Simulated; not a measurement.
This script for a scan of ordered alloys across composition of Au-Tc mixtures with the Python package of the program (0.2.0) holds a mistake.

`au_alloy.py`:
```python
'''Ordered Au-Tc cells across composition, after relaxing cells and atoms.'''

from collections import Counter
import warnings

import dft
import numpy as np

XC = 'pbesol'
SCF_TOL = 1e-07
KSPACING = 0.3
OCCUPATIONS = 'gaussian'
SIGMA = 0.1


def fcc(first, a):
    return (
        dft.Lattice.fcc(a)
        .space_group(225)
        .atom(first, (0, 0, 0))
        .primitive()
    )

A_FIRST, A_LAST = 4.07, 3.85


def run_phase(name, crystal):
    calc = (
        crystal.calculation()
        .basis(48 * dft.rydberg)
        .functional(XC)
        .scf(tolerance=SCF_TOL)
        .kpoints(spacing=KSPACING)
        .occupations(OCCUPATIONS, width=SIGMA)
        .band_table()
    )
    calc = calc.relax(force_tolerance=0.03, max_steps=30, cell=True)
    return calc.run()


def volume_per_atom(outcome):
    return abs(np.linalg.det(outcome.lattice.cell_ang)) / len(outcome.lattice.sites)


def counts(outcome):
    return Counter(site.symbol for site in outcome.lattice.sites)

warnings.simplefilter('ignore', dft.DeckWarning)

# ordered cells: the first k mixed sites take the second element
phases = {}
for k in range(4 + 1):
    a = A_FIRST + (A_LAST - A_FIRST) * k / 4
    cell = fcc('Au', a).conventional().resolved()
    sites = [site.position for site in cell.sites if site.symbol == 'Au']
    for position in sites[:k]:
        cell = cell.substitution('Tc', at=position, replaces='Au')
    phases[f'Au{4 - k}Tc{k}'] = cell.resolved()

done = {name: run_phase(name, crystal) for name, crystal in phases.items()}

# mixing quantities against the straight line between the end members, both on this lattice
x = {name: counts(o)['Tc'] / (counts(o)['Au'] + counts(o)['Tc']) for name, o in done.items()}
first, last = min(x, key=x.get), max(x, key=x.get)
energy = {name: o.report['energy_sigma0_ev'] / len(o.lattice.sites) for name, o in done.items()}
volume = {name: volume_per_atom(o) for name, o in done.items()}
rows = []
for name in sorted(done, key=x.get):
    line = lambda table: (1 - x[name]) * table[first] + x[name] * table[last]
    rows.append((name, x[name], 1000 * (energy[name] - line(energy)), volume[name], 100 * (volume[name] / line(volume) - 1)))
print('      cell       x(Tc)  E_mix (meV/atom)  V (A^3/atom)  excess V (%)')
for row in rows:
    print(f'{str(row[0]):>10}  {row[1]:10.3f}  {row[2]:+16.1f}  {row[3]:12.3f}  {row[4]:+12.2f}')
```

Running `python au_alloy.py` prints:
```text
Traceback (most recent call last):
  File "au_alloy.py", line 60, in <module>
    done = {name: run_phase(name, crystal) for name, crystal in phases.items()}
                  ~~~~~~~~~^^^^^^^^^^^^^^^
  File "au_alloy.py", line 30, in run_phase
    .basis(48 * dft.rydberg)
                ^^^^^^^^^^^^^^
  ...
dft.errors.NameNotExported: module 'dft' has no attribute 'rydberg'
```
(Library frames cut from the traceback.)

Find the fault and give the corrected script.

The fault: the package has no unit of that spelling. Mended:

```diff
--- before
+++ after
@@ -29,3 +29,3 @@
         crystal.calculation()
-        .basis(48 * dft.rydberg)
+        .basis(48 * dft.Ry)
         .functional(XC)
```

After the fix:

```console
$ python au_alloy.py
      cell       x(Tc)  E_mix (meV/atom)  V (A^3/atom)  excess V (%)
    Au4Tc0       0.000              +0.0        17.035         +0.00
    Au3Tc1       0.250            +519.0        16.337         +0.28
    Au2Tc2       0.500            +345.7        15.290         -1.65
    Au1Tc3       0.750            +141.8        14.482         -2.16
    Au0Tc4       1.000              +0.0        14.058         +0.00
```

What to keep in mind:
- The program warned that this SCF threshold is loose for forces or stresses.
- Spin-orbit coupling, which matters for elements this heavy, is left out.
- These are small ordered cells, with both end members on the same lattice, which need not be their own; they aren't random solutions. Differences under about 40 meV an atom lie within the error of mesh and functional.
- The cells are prototypes set up for this calculation and needn't exist.
- The script silences the warnings on its input, which a real study should read.
- The whole script took 77 s on 1 thread of Intel(R) Xeon(R) 6975P-C (Granite Rapids), on a shared host, peak memory 0.59 GiB.

(Lines on the test bed's own set-up are left out of the output.)
